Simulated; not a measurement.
# HfGeS: one candidate structure, part 3 of 4

Where does HfGeS go from the start given, KZnP type (P6_3/mmc, No. 194)?

DFT PBE, scalar-relativistic, plane waves, PAW.

### 4 Rough relaxation on the coarse mesh

Contents of input.yaml:

```yaml
crystal:
  lattice:
    - [4.4744310035, 0.0, 0.0]
    - [-2.2372155017, 3.8749709165, 0.0]
    - [0.0, 0.0, 6.2885407982]
  atoms:
    - { symbol: Hf, position: [0.0, 0.0, 0.0] }
    - { symbol: Hf, position: [0.0, 0.0, 0.5] }
    - { symbol: Ge, position: [0.3333333333, 0.6666666667, 0.75] }
    - { symbol: Ge, position: [0.6666666667, 0.3333333333, 0.25] }
    - { symbol: S, position: [0.3333333333, 0.6666666667, 0.25] }
    - { symbol: S, position: [0.6666666667, 0.3333333333, 0.75] }
basis:
  ecutwfc: 420
kpoints:
  mp_grid: { grid: [6, 6, 4] }
hamiltonian:
  xc: pbe
scf:
  occupations: { method: gaussian, width: 0.1 }
  lower_state_search: "off"
output:
  forces: true
  stress: true
  eigenvalues: true
relax:
  adjacent_minimum: "off"
  f_tol: 0.04
  max_steps: 70
  cell: { stress_tol: 0.4 }
```

The run is started by

```console
> dft run input.yaml --threads 1 --pin off --max-ram 2560MiB --backend cpu --events-out ev --progress --plain --runs-dir out
```

The program printed:

```text
Warning: RAYON_NUM_THREADS=1 ignored (pool sized by the plan → 1); use --threads N
Engine: dft, aarch64-unknown-linux-gnu
Pseudopotentials: kind: paw
Pseudopotential: Hf, paw, valence charge 26, recommended cutoff 420 eV (normal), Hf.paw
Pseudopotential: Ge, paw, valence charge 14, recommended cutoff 420 eV (normal), Ge.paw
Pseudopotential: S, paw, valence charge 6, recommended cutoff 420 eV (normal), S.paw
Functional definition: PBE
  parameter kappa = 0.804
  parameter beta = 0.06672455060314922
  exchange = pbe_x(kappa = kappa, mu = beta*pi^2/3)
  correlation = pbe_c(beta = beta)
Crystal: 6 atoms, lattice volume = 109.033 Å³
Basis set: ecut = 420 eV, 2127 PW (Γ), exchange–correlation on 60×60×90 points (8 copies of the dense FFT grid, shifted against one another)
Bands: 56, of which v1, the nominal top of the filled ones, is band 46 counted from 1 (45 counted from 0)
Symmetry: 24 space group operations
Space group: P63/mmc (ITA 194), of the structure as read, at distance tolerance 4.8e-5 Å
k-points: 21 of 144
Non-local potential: Hf, projectors of the file, l = 0: 3, l = 1: 2, l = 2: 2, l = 3: 3
Non-local potential: Ge, projectors of the file, l = 0: 2, l = 1: 2, l = 2: 3, l = 3: 1
Non-local potential: S, projectors of the file, l = 0: 2, l = 1: 2, l = 2: 2
PAW form: soft (Blöchl's): semilocal exchange-correlation on the pseudo side does not see the compensation charge
PAW one-centre angular grid: Hf, 590 points (default); XC on 64 Gauss nodes
PAW one-centre angular grid: Ge, 590 points (default); XC on 64 Gauss nodes
PAW one-centre angular grid: S, 110 points (default); XC on 64 Gauss nodes
Initial density: superposition of atomic densities (neutral atoms: chi_scale 0, normalization atom), corrected by the library's trained network
Initial wavefunctions: pseudopotential atomic-orbital guess
Functional: x = pbe(κ = 0.804, μ = 0.2195149727645171), c = pbe(β = 0.06672455060314922)
SCF iter   1: F=—  HF=-41836.629545 eV  |F-HF|=—  |Δ(HF+E_count)|=         —  Δρ=4.28e-3  dr2=2.50e-2  ethr=1.77e-3  ⟨swp⟩=5.3  Hψ=3828  notcnv=0
preconditioner: auto → Kerker (q_TF=auto, 2.652 Å⁻¹)  [metal: Δε(μ)=0.020 eV  Ē_g=17.916 eV  σ=0.100 eV  W_gap=0.11  n_scr=34 (ndim 8)  ℏωp=33.4 eV  f_vac=0.000  D(μ)=7.24/eV (n_scr^D=96)]
SCF iter   2: F=—  HF=-41836.625336 eV  |F-HF|=—  |Δ(HF+E_count)|=   4.21e-3  Δρ=2.39e-3  dr2=7.60e-3  ethr=2.72e-5  ⟨swp⟩=2.0  Hψ=1457  notcnv=0  defer=2
SCF iter   3: F=—  HF=-41836.623726 eV  |F-HF|=—  |Δ(HF+E_count)|=   1.61e-3  Δρ=4.89e-4  dr2=2.95e-4  ethr=8.26e-6  ⟨swp⟩=2.0  Hψ=1696  notcnv=0  defer=2
SCF iter   4: F=—  HF=-41836.623562 eV  |F-HF|=—  |Δ(HF+E_count)|=   1.64e-4  Δρ=2.72e-4  dr2=6.93e-5  ethr=3.21e-7  ⟨swp⟩=2.0  Hψ=2090  notcnv=0  defer=2
SCF iter   5: F=—  HF=-41836.623468 eV  |F-HF|=—  |Δ(HF+E_count)|=   9.45e-5  Δρ=1.03e-4  dr2=1.01e-5  ethr=7.53e-8  ⟨swp⟩=2.4  Hψ=1923  notcnv=0  defer=2
SCF iter   6: F=—  HF=-41836.623467 eV  |F-HF|=—  |Δ(HF+E_count)|=   4.54e-7  Δρ=3.32e-5  dr2=8.47e-7  ethr=1.10e-8  ⟨swp⟩=2.0  Hψ=1909  notcnv=0  defer=2
SCF iter   7: F=—  HF=-41836.623467 eV  |F-HF|=—  |Δ(HF+E_count)|=   3.07e-7  Δρ=1.25e-5  dr2=1.26e-7  ethr=9.21e-10  ⟨swp⟩=2.0  Hψ=2086  notcnv=0  defer=2
SCF iter   8: F=-41836.623467 eV  HF=-41836.623467 eV  |F-HF|=3.65e-9  |Δ(HF+E_count)|=   8.74e-8  Δρ=3.25e-6  dr2=9.63e-9  ethr=1.09e-10  ⟨swp⟩=7.7  Hψ=4829  notcnv=0
SCF 1 converged in 8 iterations: F = -41836.623467 eV  dr2 = 9.63e-9
relax step   1: F+E_penalty+E_count = -41836.62346710 eV  Δ(F+E_penalty+E_count) = +0.000e0 eV  max|allowed force component| = 2.190e-16 eV/Å  Δτ_max = 0.0000 Å  P = +0.027 GPa  Ω = 109.033 Å³  (8 SCF iters, dr2 threshold 1.00e-7 eV, accepted)
Crystal: 6 atoms, lattice volume = 108.538 Å³
Initial density: handed on by an earlier stage of this run
Initial wavefunctions: those handed on with the density
iter 1 solved again at ethr=2.10e-5 eV; its pass at ethr=3.10e-3 eV (dr2=1.93e-2 eV) is discarded
SCF iter   1: F=—  HF=-41836.635331 eV  |F-HF|=—  |Δ(HF+E_count)|=         —  Δρ=2.79e-3  dr2=1.98e-2  ethr=2.10e-5  ⟨swp⟩=2.0  Hψ=4839  notcnv=0
preconditioner: auto → Kerker (q_TF=auto, 2.654 Å⁻¹)  [metal: Δε(μ)=0.016 eV  Ē_g=17.921 eV  σ=0.100 eV  W_gap=0.09  n_scr=34 (ndim 8)  ℏωp=33.4 eV  f_vac=0.000  D(μ)=7.74/eV (n_scr^D=96)]
SCF iter   2: F=—  HF=-41836.632109 eV  |F-HF|=—  |Δ(HF+E_count)|=   3.22e-3  Δρ=1.39e-3  dr2=4.77e-3  ethr=2.10e-5  ⟨swp⟩=2.0  Hψ=1222  notcnv=0
SCF iter   3: F=—  HF=-41836.631180 eV  |F-HF|=—  |Δ(HF+E_count)|=   9.29e-4  Δρ=4.35e-4  dr2=3.81e-4  ethr=5.19e-6  ⟨swp⟩=2.0  Hψ=1699  notcnv=0
SCF iter   4: F=—  HF=-41836.630850 eV  |F-HF|=—  |Δ(HF+E_count)|=   3.30e-4  Δρ=2.29e-4  dr2=7.89e-5  ethr=4.14e-7  ⟨swp⟩=2.0  Hψ=2147  notcnv=0
SCF iter   5: F=—  HF=-41836.630759 eV  |F-HF|=—  |Δ(HF+E_count)|=   9.03e-5  Δρ=8.77e-5  dr2=8.67e-6  ethr=8.57e-8  ⟨swp⟩=2.0  Hψ=2144  notcnv=0
SCF iter   6: F=—  HF=-41836.630755 eV  |F-HF|=—  |Δ(HF+E_count)|=   4.54e-6  Δρ=3.51e-5  dr2=1.22e-6  ethr=9.42e-9  ⟨swp⟩=2.0  Hψ=1978  notcnv=0
SCF iter   7: F=-41836.630754 eV  HF=-41836.630754 eV  |F-HF|=4.25e-8  |Δ(HF+E_count)|=   3.69e-7  Δρ=1.53e-5  dr2=1.97e-7  ethr=6.52e-10  ⟨swp⟩=5.0  Hψ=4826  notcnv=0
SCF 2 converged in 7 iterations: F = -41836.630754 eV  dr2 = 1.97e-7
relax step   2: F+E_penalty+E_count = -41836.63075427 eV  Δ(F+E_penalty+E_count) = -7.287e-3 eV  max|allowed force component| = 1.789e-16 eV/Å  Δτ_max = 0.0000 Å  P = +0.419 GPa  Ω = 108.538 Å³  energy of the carried Pulay correction = +1.022e-4 eV  (7 SCF iters, dr2 threshold 6.00e-7 eV, accepted)
Crystal: 6 atoms, lattice volume = 107.976 Å³
iter 1 solved again at ethr=6.36e-5 eV; its pass at ethr=3.10e-3 eV (dr2=5.85e-2 eV) is discarded
SCF iter   1: F=—  HF=-41836.711700 eV  |F-HF|=—  |Δ(HF+E_count)|=         —  Δρ=5.22e-3  dr2=5.87e-2  ethr=6.36e-5  ⟨swp⟩=1.2  Hψ=5837  notcnv=0
preconditioner: auto → Kerker (q_TF=auto, 2.656 Å⁻¹)  [metal: Δε(μ)=0.070 eV  Ē_g=17.934 eV  σ=0.100 eV  W_gap=0.34  n_scr=34 (ndim 8)  ℏωp=33.5 eV  f_vac=0.000  D(μ)=4.60/eV (n_scr^D=34)]
SCF iter   2: F=—  HF=-41836.702091 eV  |F-HF|=—  |Δ(HF+E_count)|=   9.61e-3  Δρ=3.05e-3  dr2=1.94e-2  ethr=6.36e-5  ⟨swp⟩=1.4  Hψ=1209  notcnv=0
SCF iter   3: F=—  HF=-41836.697704 eV  |F-HF|=—  |Δ(HF+E_count)|=   4.39e-3  Δρ=7.84e-4  dr2=1.22e-3  ethr=2.11e-5  ⟨swp⟩=2.0  Hψ=1739  notcnv=0
SCF iter   4: F=—  HF=-41836.696475 eV  |F-HF|=—  |Δ(HF+E_count)|=   1.23e-3  Δρ=4.27e-4  dr2=2.73e-4  ethr=1.33e-6  ⟨swp⟩=2.0  Hψ=2152  notcnv=0
SCF iter   5: F=—  HF=-41836.696365 eV  |F-HF|=—  |Δ(HF+E_count)|=   1.10e-4  Δρ=1.64e-4  dr2=2.90e-5  ethr=2.97e-7  ⟨swp⟩=2.0  Hψ=1972  notcnv=0
SCF iter   6: F=—  HF=-41836.696353 eV  |F-HF|=—  |Δ(HF+E_count)|=   1.27e-5  Δρ=7.25e-5  dr2=4.68e-6  ethr=3.15e-8  ⟨swp⟩=2.0  Hψ=1971  notcnv=0
SCF iter   7: F=—  HF=-41836.696352 eV  |F-HF|=—  |Δ(HF+E_count)|=   6.47e-7  Δρ=2.92e-5  dr2=7.45e-7  ethr=5.09e-9  ⟨swp⟩=2.2  Hψ=2151  notcnv=0
SCF iter   8: F=-41836.696352 eV  HF=-41836.696352 eV  |F-HF|=1.58e-7  |Δ(HF+E_count)|=   1.40e-7  Δρ=7.14e-6  dr2=4.93e-8  ethr=6.52e-10  ⟨swp⟩=5.9  Hψ=4592  notcnv=0
SCF 3 converged in 8 iterations: F = -41836.696352 eV  dr2 = 4.93e-8
relax step   3: F+E_penalty+E_count = -41836.69635200 eV  Δ(F+E_penalty+E_count) = -6.560e-2 eV  max|allowed force component| = 4.318e-16 eV/Å  Δτ_max = 0.0000 Å  P = +0.899 GPa  Ω = 107.976 Å³  energy of the carried Pulay correction = +2.220e-4 eV  (8 SCF iters, dr2 threshold 6.00e-7 eV, accepted)
[... from here on, the SCF cycles and remarks between the steps are left out ...]
relax step   4: F+E_penalty+E_count = -41836.86263623 eV  Δ(F+E_penalty+E_count) = -1.663e-1 eV  max|allowed force component| = 3.115e-16 eV/Å  Δτ_max = 0.0000 Å  P = +1.532 GPa  Ω = 106.633 Å³  energy of the carried Pulay correction = +5.106e-4 eV  (8 SCF iters, dr2 threshold 6.00e-7 eV, accepted)
relax step   5: F+E_penalty+E_count = -41836.86634694 eV  Δ(F+E_penalty+E_count) = -3.711e-3 eV  max|allowed force component| = 1.750e-16 eV/Å  Δτ_max = 0.0000 Å  P = -1.467 GPa  Ω = 110.018 Å³  energy of the carried Pulay correction = -1.727e-4 eV  (7 SCF iters, dr2 threshold 6.00e-7 eV, accepted)
relax step   6: F+E_penalty+E_count = -41836.87936495 eV  Δ(F+E_penalty+E_count) = -1.302e-2 eV  max|allowed force component| = 1.133e-16 eV/Å  Δτ_max = 0.0000 Å  P = -0.155 GPa  Ω = 108.584 Å³  energy of the carried Pulay correction = +1.172e-4 eV  (7 SCF iters, dr2 threshold 6.00e-7 eV, accepted)
relax step   7: F+E_penalty+E_count = -41836.87700483 eV  Δ(F+E_penalty+E_count) = +2.360e-3 eV  max|allowed force component| = 2.591e-16 eV/Å  Δτ_max = 0.0000 Å  P = +2.326 GPa  Ω = 106.627 Å³  energy of the carried Pulay correction = +5.253e-4 eV  (7 SCF iters, dr2 threshold 6.00e-7 eV, rejected (line search))
relax step   8: F+E_penalty+E_count = -41836.88993980 eV  Δ(F+E_penalty+E_count) = -1.057e-2 eV  max|allowed force component| = 2.930e-16 eV/Å  Δτ_max = 0.0000 Å  P = +0.246 GPa  Ω = 108.401 Å³  energy of the carried Pulay correction = +1.567e-4 eV  (10 SCF iters, accepted)
relax step   9: F+E_penalty+E_count = -41836.88534775 eV  Δ(F+E_penalty+E_count) = +4.592e-3 eV  max|allowed force component| = 1.669e-16 eV/Å  Δτ_max = 0.0000 Å  P = +1.156 GPa  Ω = 107.952 Å³  energy of the carried Pulay correction = +2.551e-4 eV  (7 SCF iters, dr2 threshold 6.00e-7 eV, rejected (line search))
relax step  10: F+E_penalty+E_count = -41836.90264639 eV  Δ(F+E_penalty+E_count) = -1.271e-2 eV  max|allowed force component| = 1.112e-16 eV/Å  Δτ_max = 0.0000 Å  P = +0.105 GPa  Ω = 108.889 Å³  energy of the carried Pulay correction = +6.240e-5 eV  (9 SCF iters, accepted)
Basis set: ecut = 420 eV, 2089 PW (Γ), exchange–correlation on 64×64×80 points (8 copies of the dense FFT grid, shifted against one another)
Initial wavefunctions: pseudopotential atomic-orbital guess (no wavefunctions were taken with the density)
iter 1 solved again at ethr=5.47e-8 eV; its pass at ethr=3.10e-3 eV (dr2=5.04e-5 eV) is discarded
SCF iter   1: F=—  HF=-41836.897098 eV  |F-HF|=—  |Δ(HF+E_count)|=         —  Δρ=1.42e-3  dr2=4.91e-5  ethr=5.47e-8  ⟨swp⟩=3.0  Hψ=6767  notcnv=0
preconditioner: auto → Kerker (q_TF=auto, 2.653 Å⁻¹)  [metal: Δε(μ)=0.096 eV  Ē_g=17.943 eV  σ=0.100 eV  W_gap=0.46  n_scr=22 (ndim 8)  ℏωp=33.4 eV  f_vac=0.000  D(μ)=2.65/eV (n_scr^D=20)]
SCF iter   2: F=—  HF=-41836.902197 eV  |F-HF|=—  |Δ(HF+E_count)|=   5.10e-3  Δρ=7.23e-4  dr2=1.30e-5  ethr=5.34e-8  ⟨swp⟩=1.4  Hψ=1485  notcnv=0
SCF iter   3: F=—  HF=-41836.903857 eV  |F-HF|=—  |Δ(HF+E_count)|=   1.66e-3  Δρ=5.17e-5  dr2=1.60e-7  ethr=1.42e-8  ⟨swp⟩=2.4  Hψ=1889  notcnv=0
SCF iter   4: F=—  HF=-41836.903862 eV  |F-HF|=—  |Δ(HF+E_count)|=   4.54e-6  Δρ=3.67e-6  dr2=1.48e-8  ethr=1.74e-10  ⟨swp⟩=2.9  Hψ=2283  notcnv=0
SCF iter   5: F=—  HF=-41836.903862 eV  |F-HF|=—  |Δ(HF+E_count)|=   7.48e-9  Δρ=2.66e-6  dr2=6.02e-9  ethr=4.17e-12  ⟨swp⟩=4.1  Hψ=4111  notcnv=0
SCF iter   6: F=-41836.903862 eV  HF=-41836.903862 eV  |F-HF|=5.97e-10  |Δ(HF+E_count)|=   2.55e-9  Δρ=1.41e-6  dr2=2.08e-9  ethr=4.17e-12  ⟨swp⟩=4.0  Hψ=3682  notcnv=0
SCF 11 converged in 6 iterations: F = -41836.903862 eV  dr2 = 2.08e-9
relax step  11: F+E_penalty+E_count = -41836.90386186 eV  Δ(F+E_penalty+E_count) = -1.215e-3 eV  max|allowed force component| = 1.076e-16 eV/Å  Δτ_max = 0.0000 Å  P = +0.128 GPa  Ω = 108.889 Å³  stress off target by 2.47e-1 GPa  SCF on the basis re-selected at this cell (its energy is not comparable with the rows above)  (6 SCF iters)
basis re-selected at this cell: Δ(F+E_penalty+E_count) = -1.215e-3 eV, ΔP = +0.022 GPa vs the last step (what re-selecting the basis moved, of the pressure what is left beyond the Pulay correction that the steps carried, after the strain that the cell walked since its last selection, with what the two solves' SCF thresholds leave and, on support functions, any second-order correction that the steps lacked; it is no measure of the basis error at this ecutwfc). The dense FFT grid was sized anew with the basis: this SCF ran on 32×32×40 points, the steps before it on 30×30×45, so part of this shift can come from that change (see relax.cell in the input reference). This SCF's stress stands 2.47e-1 GPa from its target on what of the cell is left free (relax.cell.stress_tol is 4.00e-1 GPa) and its largest allowed force component is 1.08e-16 eV/Å (relax.f_tol is 4.00e-2 eV/Å): within both
SCF converged after 6 iterations
Free energy (F): -41836.903862 eV
Harris-Foulkes:  -41836.903862 eV  (|F-HF|=5.97e-10)
Internal energy: -41836.890618 eV  (E = F + TS)
E sigma→0 (E₀):  -41836.897240 eV
Entropy (-TS):   -0.013244 eV (-2.207 meV/atom)
Fermi energy:    15.500475 eV
--- Per-component energies (eV) ---
  E_band       = -212.793645
  E_kinetic    = 1281.450844
  E_local      = -16286.405670  (includes V_loc(G=0)·N_el)
  E_nonlocal   = -1599.140361
  E_hartree    = 7501.122823
  E_xc         = -945.809884
  E_vxc        = -837.214979  (∫ρ·V_xc dr)
  E_paw        = -19087.011920  (= ΣΔE_a)
  E_vpaw       = 2226.266168  (= ΣTr[D̂ρ^β])
  E_aug_tail   = 0.000705  (compensation charges beyond the density's cutoff)
  E_ewald      = -12701.097156
  E_smearing   = -0.013244  (= −TS)
  E_closure    = -0.000000  (closes the sum)
  Σ components = -41836.903862   (vs F -41836.903862, Δ=0.00e0)
--- Forces (eV/Å), atoms counted from 1 ---
  atom   1  Hf    -0.00000000    -0.00000000     0.00000000
  atom   2  Hf    -0.00000000    -0.00000000    -0.00000000
  atom   3  Ge    -0.00000000     0.00000000    -0.00000000
  atom   4  Ge     0.00000000     0.00000000     0.00000000
  atom   5  S     -0.00000000    -0.00000000    -0.00000000
  atom   6  S      0.00000000     0.00000000     0.00000000
  max |Σ_I F_I| component: 2.08e-17 eV/Å
--- Stress (GPa, compression-positive) ---
        0.067846       0.000000      -0.000000
        0.000000       0.067846       0.000000
       -0.000000       0.000000       0.247103
  P = ⅓ Tr σ = 0.1276 GPa (1.276 kbar)
--- Band table (eV; the first three rows and the last of 21) ---
  k-point 0: bands = ["-47.2335", "-47.1439", "-16.3920", "-15.9752", "-15.9752", "-15.8260", "-15.8260", "-15.1763", "-9.2587", "-9.2503", "-9.2381", "-9.2381", "-9.2287", "-9.2287", "-9.1776", "-9.1776", "-9.1743", "-9.1743", "0.1049", "1.7542", "2.7978", "2.7978", "2.8003", "2.8008", "2.8051", "2.8061", "2.8061", "2.8082", "2.8257", "2.8316", "2.8316", "2.8832", "2.8832", "2.9109", "7.7715", "7.9445", "8.7919", "9.2648", "9.2648", "11.3911", "11.3911", "11.7054", "12.5904", "12.5904", "12.8232", "14.6960", "14.6960", "15.5506", "15.5506", "18.7841", "18.8384", "18.8384", "18.9387", "18.9944", "19.6739", "19.6739"]
  k-point 1: bands = ["-47.2205", "-47.1571", "-16.2257", "-15.9537", "-15.9537", "-15.8482", "-15.8482", "-15.3675", "-9.2570", "-9.2511", "-9.2368", "-9.2368", "-9.2301", "-9.2301", "-9.1770", "-9.1770", "-9.1747", "-9.1747", "0.3088", "1.4704", "2.7989", "2.8031", "2.8036", "2.8036", "2.8056", "2.8078", "2.8154", "2.8154", "2.8203", "2.8268", "2.8268", "2.8705", "2.8705", "2.8900", "7.0591", "8.1080", "9.4948", "9.4948", "9.6799", "10.9570", "10.9570", "12.5308", "12.8353", "12.8353", "13.7925", "14.0898", "14.0898", "16.4140", "16.6217", "16.6217", "17.9632", "18.5351", "18.5351", "19.3867", "19.5032", "19.5032"]
  k-point 2: bands = ["-47.1889", "-47.1889", "-15.9012", "-15.9012", "-15.9012", "-15.9012", "-15.8090", "-15.8090", "-9.2536", "-9.2536", "-9.2335", "-9.2335", "-9.2335", "-9.2335", "-9.1758", "-9.1758", "-9.1758", "-9.1758", "0.8477", "0.8477", "2.7973", "2.7973", "2.8067", "2.8067", "2.8154", "2.8154", "2.8154", "2.8154", "2.8416", "2.8416", "2.8416", "2.8416", "2.8487", "2.8487", "7.2620", "7.2620", "10.1330", "10.1330", "10.1330", "10.1330", "12.0478", "12.0478", "13.4253", "13.4253", "13.4253", "13.4253", "15.8901", "15.8901", "16.3014", "16.3014", "17.8213", "17.8213", "17.8213", "17.8213", "19.7645", "19.7645"]
  k-point 20: bands = ["-47.1888", "-47.1888", "-15.9083", "-15.9083", "-15.9081", "-15.9081", "-15.8070", "-15.8070", "-9.2529", "-9.2529", "-9.2342", "-9.2342", "-9.2327", "-9.2327", "-9.1776", "-9.1776", "-9.1751", "-9.1751", "1.3561", "1.3561", "2.8001", "2.8001", "2.8038", "2.8038", "2.8157", "2.8157", "2.8237", "2.8237", "2.8406", "2.8406", "2.8409", "2.8409", "2.8476", "2.8476", "5.6269", "5.6269", "8.8873", "8.8873", "11.3615", "11.3615", "13.7662", "13.7662", "13.7892", "13.7892", "14.8921", "14.8921", "15.9914", "15.9914", "16.8117", "16.8117", "17.2874", "17.2874", "17.9031", "17.9031", "18.2703", "18.2703"]
--- Relaxed structure (10 steps of the walk, 8 accepted, 1 SCFs on fresh bases) ---
  F+E_penalty+E_count = -41836.90386186 eV   max|allowed force component| = 1.076e-16 eV/Å   (the final SCF, on the basis selected at the relaxed cell)
  cell:  # Å, volume = 108.8891 Å³
    - [4.732301278334694, -3.0531217675592755e-11, 7.816548319425226e-34]
    - [-2.366150639140906, 4.098293125414685, -4.4940815128491636e-34]
    - [1.0563157246097118e-33, -7.394210072267985e-35, 5.614474849043456]
  atoms:
    - { symbol: Hf, position: [5.955766654920086e-34, -2.7499931903140167e-34, -2.721648518662942e-35] }
    - { symbol: Hf, position: [-4.3267033134652065e-35, -2.2866275351592273e-35, 0.5] }
    - { symbol: Ge, position: [0.3333333333333333, 0.6666666666666665, 0.75] }
    - { symbol: Ge, position: [0.6666666666666667, 0.3333333333333332, 0.25] }
    - { symbol: S, position: [0.3333333333333333, 0.6666666666666665, 0.25] }
    - { symbol: S, position: [0.6666666666666667, 0.3333333333333332, 0.75] }
```

Wall time 1.9 min (1 thread of Arm Neoverse V1, shared host); peak memory 0.45 GiB.

Relaxation path:

```csv
step,E - E(step 1) (eV/cell),largest force component (eV/Å),pressure (GPa),volume (Å³)
1,0.0000,0.0000,0.03,109.03
2,-0.0073,0.0000,0.42,108.54
3,-0.0729,0.0000,0.90,107.98
4,-0.2392,0.0000,1.53,106.63
5,-0.2429,0.0000,-1.47,110.02
6,-0.2559,0.0000,-0.16,108.58
7,-0.2535,0.0000,2.33,106.63
8,-0.2665,0.0000,0.25,108.40
9,-0.2619,0.0000,1.16,107.95
10,-0.2792,0.0000,0.11,108.89
11,-0.2804,0.0000,0.13,108.89
```

Step 1 is the start. Step 11 repeats the geometry before it on a plane-wave basis chosen anew for that cell, so its energy need not be comparable with the rows above. Steps 7, 9 were tried and not accepted.

|  | before | after | change |
| --- | --- | --- | --- |
| a (Å) | 4.474 | 4.732 | +5.8 % |
| b (Å) | 4.474 | 4.732 | +5.8 % |
| c (Å) | 6.289 | 5.614 | -10.7 % |
| volume (Å³/atom) | 18.17 | 18.15 | -0.1 % |
| shortest distance (Å) | 2.583 | 2.732 | +5.8 % |
| space group (0.01 Å) | P6_3/mmc | P6_3/mmc | same |

Forces and stress were held to the start's 24 operations: a distortion of lower symmetry was not tested.

[end of part 3 of 4]
